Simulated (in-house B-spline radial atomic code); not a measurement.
# Os: excited configurations

How much energy does it take to promote electrons of Os to other shells? Each configuration is solved by itself and compared with the reference.

Program: in-house B-spline radial atomic code version 1. Level of theory: scalar-relativistic (spin-free one-electron X2C) TPSS, spin-polarised, spherical fractional occupations, Fermi nucleus, basis-set limit. These are calculated values, not measurements, unless marked.

## (1) Starting point

| Quantity | Value |
| --- | --- |
| element | osmium (Z = 76) |
| charge | 0 |
| electrons | 76 |
| configuration | [Xe] 4f14 5d6 6s2 |
| Hamiltonian | scalar-relativistic (X2C) |
| nucleus | Fermi, rms radius 5.413 fm |

The outer shells:

[Xe] 4f14 5d6 6s2
```
[Xe] core
4f [↑↓][↑↓][↑↓][↑↓][↑↓][↑↓][↑↓]
5d [↑↓][↑ ][↑ ][↑ ][↑ ]
6s [↑↓]
```

Where spins are not typed, each open shell is filled with up spins first.

## (2) Reference run

Settings of the run:

```ini
Z = 76
electrons = 76.0
configuration = [Xe] 4f14 5d6 6s2
hamiltonian = x2c
method = tpss,tpss
spin_polarised = True
nucleus = fermi
rms_radius = 5.4126
mass_number = 192
atomic_mass = 191.961478765
speed_of_light = 137.035999084
```

From the run's result record (rounded, not every field):

```text
status: converged
scf [iteration, energy, orbital gradient]:
  - [1, -17255.0466563, 0.117]
  - [2, -17255.0508448, 0.00275]
  - [3, -17255.0509751, 0.000833]
  - [4, -17255.0509896, 0.000396]
  - [5, -17255.0509857, 0.000454]
  - [6, -17255.0509917, 9.52e-05]
  - [7, -17255.0509919, 5.83e-06]
  - [8, -17255.0509919, 2.98e-07]
energy [hartree]: {"total": -17255.0509919, "kinetic": 19595.3162181, "nuclear": -43256.8590368, "coulomb": 6750.63500259, "xc": -344.143175834}
orbitals [hartree, bohr; first row names the columns]:
  - ["name", "occ", "eps", "<r>", "<r^2>", "<1/r>", "r_max"]
  - ["1s up", 1.0, -2706.8127, 0.016912, 0.00040208, 99.737, 0.010065]
  - ["1s down", 1.0, -2706.8131, 0.016912, 0.00040208, 99.737, 0.010065]
  - ["2s up", 1.0, -471.32727, 0.07406, 0.0065537, 23.347, 0.063196]
  - ["2s down", 1.0, -471.31991, 0.07406, 0.0065536, 23.347, 0.063196]
  - ["2p up", 3.0, -411.91393, 0.066677, 0.0054503, 19.337, 0.051556]
  - ["2p down", 3.0, -411.90799, 0.066676, 0.0054502, 19.337, 0.051556]
  - ["3s up", 1.0, -109.77562, 0.19328, 0.042859, 8.3942, 0.17882]
  - ["3s down", 1.0, -109.77409, 0.19327, 0.042857, 8.3941, 0.17882]
  - ["3p up", 3.0, -92.2074, 0.19368, 0.043603, 7.3296, 0.17699]
  - ["3p down", 3.0, -92.205129, 0.19368, 0.043602, 7.3296, 0.177]
  - ["3d up", 5.0, -71.840288, 0.1762, 0.036379, 6.8095, 0.14442]
  - ["3d down", 5.0, -71.834722, 0.1762, 0.036379, 6.8094, 0.14442]
  - ["4s up", 1.0, -23.206581, 0.43191, 0.21075, 3.4823, 0.40539]
  - ["4s down", 1.0, -23.199474, 0.43198, 0.21082, 3.4813, 0.40543]
  - ["4p up", 3.0, -17.410019, 0.4585, 0.23923, 3.0656, 0.42474]
  - ["4p down", 3.0, -17.404019, 0.45855, 0.23927, 3.0648, 0.4248]
  - ["4d up", 5.0, -10.014063, 0.48938, 0.27735, 2.7096, 0.43505]
  - ["4d down", 5.0, -10.006931, 0.48927, 0.27715, 2.7097, 0.43513]
  - ["5s up", 1.0, -3.3869395, 1.0125, 1.1513, 1.351, 0.91829]
  - ["5s down", 1.0, -3.3228444, 1.006, 1.1366, 1.3627, 0.91394]
  - ["5p up", 3.0, -1.9187129, 1.1731, 1.559, 1.1269, 1.0333]
  - ["5p down", 3.0, -1.8333048, 1.1652, 1.5394, 1.1377, 1.0265]
  - ["4f up", 7.0, -1.9003593, 0.55848, 0.3856, 2.2358, 0.40593]
  - ["4f down", 7.0, -1.8855864, 0.55559, 0.38048, 2.2424, 0.40584]
  - ["5d up", 5.0, -0.26674192, 1.7894, 3.8458, 0.738, 1.355]
  - ["5d down", 1.0, -0.17258808, 1.8764, 4.3409, 0.71774, 1.3556]
  - ["6s up", 1.0, -0.24496303, 2.9106, 9.6787, 0.43996, 2.4508]
  - ["6s down", 1.0, -0.19337912, 3.1015, 11.072, 0.41066, 2.5545]
sum_r [bohr^k]: {"-1": 589.6128, "1": 46.06856, "2": 66.65293}
```

Run time: 0.86 s. Hardware: 1 thread, shared host.

Meta-GGA runs start from a PBE run whose iterations are not counted.

## (3) [Xe] 4f14 5d5 6s2 7p1

The settings differ from step 2 so:

```diff
@@ -2,3 +2,3 @@
 electrons = 76.0
-configuration = [Xe] 4f14 5d6 6s2
+configuration = [Xe] 4f14 5d5 6s2 7p1
 hamiltonian = x2c
```

From the record:

```text
status: converged
iterations: 10
energy [hartree]: {"total": -17254.7853769, "kinetic": 19595.2254636, "nuclear": -43234.6852189, "coulomb": 6728.58580077, "xc": -343.911422325}
orbitals [hartree, bohr; first row names the columns]:
  - ["name", "occ", "eps", "<r>"]
  - ["1s up", 1.0, -2707.1076, 0.016912]
  - ["1s down", 1.0, -2707.108, 0.016912]
  - ["2s up", 1.0, -471.62709, 0.07406]
  - ["2s down", 1.0, -471.617, 0.074059]
  - ["2p up", 3.0, -412.2134, 0.066677]
  - ["2p down", 3.0, -412.20524, 0.066676]
  - ["3s up", 1.0, -110.07324, 0.19328]
  - ["3s down", 1.0, -110.07112, 0.19327]
  - ["3p up", 3.0, -92.505152, 0.19368]
  - ["3p down", 3.0, -92.502013, 0.19367]
  - ["3d up", 5.0, -72.138985, 0.17619]
  - ["3d down", 5.0, -72.131334, 0.1762]
  - ["4s up", 1.0, -23.504913, 0.4319]
  - ["4s down", 1.0, -23.49513, 0.432]
  - ["4p up", 3.0, -17.708247, 0.4585]
  - ["4p down", 3.0, -17.699946, 0.45857]
  - ["4d up", 5.0, -10.312712, 0.48941]
  - ["4d down", 5.0, -10.30279, 0.48925]
  - ["5s up", 1.0, -3.6912253, 1.0113]
  - ["5s down", 1.0, -3.6019747, 1.0025]
  - ["5p up", 3.0, -2.2193924, 1.1679]
  - ["5p down", 3.0, -2.101376, 1.1573]
  - ["4f up", 7.0, -2.1999542, 0.5586]
  - ["4f down", 7.0, -2.1795968, 0.55468]
  - ["5d up", 5.0, -0.53568164, 1.6826]
  - ["6s up", 1.0, -0.43928411, 2.6615]
  - ["6s down", 1.0, -0.36319336, 2.8325]
  - ["7p up", 1.0, -0.041664669, 10.394]
sum_r [bohr^k]: {"-1": 589.3217, "1": 53.48422, "2": 174.8965}
energy_minus_base [hartree]: 0.265615083
```

Wall time 1.7 s (1 thread, shared host).

energy_minus_base is the energy less that of the reference run.

## (4) Run with [Kr] 4d9 4f14 5s2 5p6 5d7 6s2

The settings differ from step 3 so:

```diff
@@ -2,3 +2,3 @@
 electrons = 76.0
-configuration = [Xe] 4f14 5d5 6s2 7p1
+configuration = [Kr] 4d9 4f14 5s2 5p6 5d7 6s2
 hamiltonian = x2c
```

From the record:

```text
status: converged
iterations: 8
energy [hartree]: {"total": -17245.0386842, "kinetic": 19585.6167261, "nuclear": -43205.9933238, "coulomb": 6718.48261973, "xc": -343.144706279}
orbitals [hartree, bohr; first row names the columns]:
  - ["name", "occ", "eps", "<r>"]
  - ["1s up", 1.0, -2707.4958, 0.016912]
  - ["1s down", 1.0, -2707.4961, 0.016912]
  - ["2s up", 1.0, -472.01592, 0.074056]
  - ["2s down", 1.0, -471.98371, 0.074054]
  - ["2p up", 3.0, -412.60609, 0.066673]
  - ["2p down", 3.0, -412.57956, 0.06667]
  - ["3s up", 1.0, -110.34504, 0.19324]
  - ["3s down", 1.0, -110.33423, 0.19323]
  - ["3p up", 3.0, -92.778986, 0.19363]
  - ["3p down", 3.0, -92.764787, 0.19362]
  - ["3d up", 5.0, -72.431838, 0.17612]
  - ["3d down", 5.0, -72.403638, 0.17612]
  - ["4s up", 1.0, -23.709041, 0.43092]
  - ["4s down", 1.0, -23.642292, 0.43105]
  - ["4p up", 3.0, -17.895329, 0.45691]
  - ["4p down", 3.0, -17.831475, 0.45712]
  - ["4d up", 5.0, -10.479029, 0.48614]
  - ["4d down", 4.0, -10.417284, 0.48645]
  - ["4f up", 7.0, -2.317854, 0.5431]
  - ["4f down", 7.0, -2.2630272, 0.5428]
  - ["5s up", 1.0, -3.5430345, 0.99653]
  - ["5s down", 1.0, -3.4826087, 0.9934]
  - ["5p up", 3.0, -2.0277894, 1.1483]
  - ["5p down", 3.0, -1.955909, 1.145]
  - ["5d up", 5.0, -0.29905055, 1.7052]
  - ["5d down", 2.0, -0.22644453, 1.7598]
  - ["6s up", 1.0, -0.24122785, 2.88]
  - ["6s down", 1.0, -0.20569632, 3.0101]
sum_r [bohr^k]: {"-1": 588.9456, "1": 46.27861, "2": 66.10487}
energy_minus_base [hartree]: 10.0123077
```

Wall time 0.67 s (1 thread, shared host).

## (5) [Kr] 4d9 4f14 5s2 5p6 5d6 6s2 7f1

The settings differ from step 4 so:

```diff
@@ -2,3 +2,3 @@
 electrons = 76.0
-configuration = [Kr] 4d9 4f14 5s2 5p6 5d7 6s2
+configuration = [Kr] 4d9 4f14 5s2 5p6 5d6 6s2 7f1
 hamiltonian = x2c
```

From the record:

```text
status: converged
iterations: 9
energy [hartree]: {"total": -17244.6552328, "kinetic": 19585.4150964, "nuclear": -43176.7097074, "coulomb": 6689.46513006, "xc": -342.825751807}
orbitals [hartree, bohr; first row names the columns]:
  - ["name", "occ", "eps", "<r>"]
  - ["1s up", 1.0, -2707.8844, 0.016912]
  - ["1s down", 1.0, -2707.8848, 0.016912]
  - ["2s up", 1.0, -472.40949, 0.074056]
  - ["2s down", 1.0, -472.37448, 0.074054]
  - ["2p up", 3.0, -412.99931, 0.066673]
  - ["2p down", 3.0, -412.97052, 0.06667]
  - ["3s up", 1.0, -110.73623, 0.19324]
  - ["3s down", 1.0, -110.72476, 0.19323]
  - ["3p up", 3.0, -93.170301, 0.19363]
  - ["3p down", 3.0, -93.155163, 0.19362]
  - ["3d up", 5.0, -72.824122, 0.17612]
  - ["3d down", 5.0, -72.793749, 0.17612]
  - ["4s up", 1.0, -24.10063, 0.43091]
  - ["4s down", 1.0, -24.031131, 0.43106]
  - ["4p up", 3.0, -18.286775, 0.45691]
  - ["4p down", 3.0, -18.220579, 0.45713]
  - ["4d up", 5.0, -10.870839, 0.48616]
  - ["4d down", 4.0, -10.806295, 0.48643]
  - ["4f up", 7.0, -2.7103392, 0.54316]
  - ["4f down", 7.0, -2.6503259, 0.54209]
  - ["5s up", 1.0, -3.938885, 0.99531]
  - ["5s down", 1.0, -3.8553315, 0.99035]
  - ["5p up", 3.0, -2.419556, 1.1432]
  - ["5p down", 3.0, -2.3182738, 1.138]
  - ["5d up", 5.0, -0.65949913, 1.6127]
  - ["5d down", 1.0, -0.55346447, 1.6543]
  - ["6s up", 1.0, -0.5182769, 2.6212]
  - ["6s down", 1.0, -0.46299647, 2.728]
  - ["7f up", 1.0, -0.011207458, 42.395]
sum_r [bohr^k]: {"-1": 588.561, "1": 85.75968, "2": 2081.166}
energy_minus_base [hartree]: 10.3957592
```

Run time: 4.4 s. Hardware: 1 thread, shared host.

## (6) Run with [Xe] 4f13 5d7 6s2

The settings differ from step 5 so:

```diff
@@ -2,3 +2,3 @@
 electrons = 76.0
-configuration = [Kr] 4d9 4f14 5s2 5p6 5d6 6s2 7f1
+configuration = [Xe] 4f13 5d7 6s2
 hamiltonian = x2c
```

From the record:

```text
status: converged
iterations: 8
energy [hartree]: {"total": -17253.1894516, "kinetic": 19594.1775691, "nuclear": -43227.7326739, "coulomb": 6723.83267848, "xc": -343.467025296}
orbitals [hartree, bohr; first row names the columns]:
  - ["name", "occ", "eps", "<r>"]
  - ["1s up", 1.0, -2707.2042, 0.016912]
  - ["1s down", 1.0, -2707.2044, 0.016912]
  - ["2s up", 1.0, -471.75598, 0.074064]
  - ["2s down", 1.0, -471.74928, 0.074063]
  - ["2p up", 3.0, -412.33726, 0.066681]
  - ["2p down", 3.0, -412.33176, 0.06668]
  - ["3s up", 1.0, -110.27823, 0.1933]
  - ["3s down", 1.0, -110.25562, 0.19327]
  - ["3p up", 3.0, -92.70943, 0.19371]
  - ["3p down", 3.0, -92.684787, 0.19367]
  - ["3d up", 5.0, -72.334746, 0.17624]
  - ["3d down", 5.0, -72.311389, 0.1762]
  - ["4s up", 1.0, -23.662121, 0.43104]
  - ["4s down", 1.0, -23.611264, 0.43116]
  - ["4p up", 3.0, -17.849048, 0.45713]
  - ["4p down", 3.0, -17.800268, 0.45727]
  - ["4d up", 5.0, -10.434007, 0.4866]
  - ["4d down", 5.0, -10.384761, 0.48674]
  - ["5s up", 1.0, -3.5383604, 0.99757]
  - ["5s down", 1.0, -3.472073, 0.99478]
  - ["5p up", 3.0, -2.0257231, 1.1495]
  - ["5p down", 3.0, -1.9492122, 1.1469]
  - ["4f up", 7.0, -2.2918686, 0.54413]
  - ["4f down", 6.0, -2.2374977, 0.54366]
  - ["5d up", 5.0, -0.29951066, 1.7065]
  - ["5d down", 2.0, -0.22504642, 1.7648]
  - ["6s up", 1.0, -0.24136502, 2.8804]
  - ["6s down", 1.0, -0.20560385, 3.0123]
sum_r [bohr^k]: {"-1": 589.2307, "1": 46.27213, "2": 66.15583}
energy_minus_base [hartree]: 1.86154031
```

Run time: 0.66 s. Hardware: 1 thread, shared host.

## (7) [Xe] 4f13 5d6 6s2 7d1

The settings differ from step 6 so:

```diff
@@ -2,3 +2,3 @@
 electrons = 76.0
-configuration = [Xe] 4f13 5d7 6s2
+configuration = [Xe] 4f13 5d6 6s2 7d1
 hamiltonian = x2c
```

From the record:

```text
status: converged
iterations: 13
energy [hartree]: {"total": -17252.8290225, "kinetic": 19593.9950601, "nuclear": -43201.2846133, "coulomb": 6697.62925285, "xc": -343.168722174}
orbitals [hartree, bohr; first row names the columns]:
  - ["name", "occ", "eps", "<r>"]
  - ["1s up", 1.0, -2707.5554, 0.016912]
  - ["1s down", 1.0, -2707.5557, 0.016912]
  - ["2s up", 1.0, -472.11215, 0.074064]
  - ["2s down", 1.0, -472.10268, 0.074063]
  - ["2p up", 3.0, -412.69309, 0.066681]
  - ["2p down", 3.0, -412.68533, 0.06668]
  - ["3s up", 1.0, -110.63214, 0.1933]
  - ["3s down", 1.0, -110.60886, 0.19327]
  - ["3p up", 3.0, -93.063465, 0.19371]
  - ["3p down", 3.0, -93.037864, 0.19367]
  - ["3d up", 5.0, -72.689735, 0.17624]
  - ["3d down", 5.0, -72.664199, 0.1762]
  - ["4s up", 1.0, -24.016383, 0.43103]
  - ["4s down", 1.0, -23.962752, 0.43117]
  - ["4p up", 3.0, -18.20315, 0.45712]
  - ["4p down", 3.0, -18.152001, 0.45728]
  - ["4d up", 5.0, -10.788455, 0.48662]
  - ["4d down", 5.0, -10.736375, 0.48672]
  - ["5s up", 1.0, -3.8967456, 0.99637]
  - ["5s down", 1.0, -3.8072859, 0.99172]
  - ["5p up", 3.0, -2.380067, 1.1444]
  - ["5p down", 3.0, -2.2740566, 1.14]
  - ["4f up", 7.0, -2.6469853, 0.54418]
  - ["4f down", 6.0, -2.5873525, 0.54293]
  - ["5d up", 5.0, -0.62281187, 1.6152]
  - ["5d down", 1.0, -0.51456549, 1.6591]
  - ["6s up", 1.0, -0.48275628, 2.6278]
  - ["6s down", 1.0, -0.42633513, 2.7369]
  - ["7d up", 1.0, -0.02192584, 18.8]
sum_r [bohr^k]: {"-1": 588.8834, "1": 62.17307, "2": 454.3202}
energy_minus_base [hartree]: 2.22196947
```

It took 1.8 s on 1 thread, shared host.

## (8) Energies above the reference

| net move | configuration | 2|M_S|+1 | energy above the reference (eV) | largest <r> (bohr) |
| --- | --- | --- | --- | --- |
| 5d → 7p | [Xe] 4f14 5d5 6s2 7p1 | 7 | 7.228 | 10.4 |
| 4f → 5d | [Xe] 4f13 5d7 6s2 | 5 | 50.655 | 3.01 |
| 4f → 7d | [Xe] 4f13 5d6 6s2 7d1 | 7 | 60.463 | 18.8 |
| 4d → 5d | [Kr] 4d9 4f14 5s2 5p6 5d7 6s2 | 5 | 272.45 | 3.01 |
| 4d → 7f | [Kr] 4d9 4f14 5s2 5p6 5d6 6s2 7f1 | 7 | 282.88 | 42.4 |

What this shows: At the bottom stands 5d → 7p (7.228 eV), at the top 4d → 7f (282.88 eV). 4 of them lie more than 60 % above minus the reference's highest level (4.696 eV), in the range where a state can decay by emitting an electron. The reference has 2|M_S|+1 = 5; 3 of the configurations differ from it in spin. These are spherical averages at the typed spins, not spectroscopic levels.
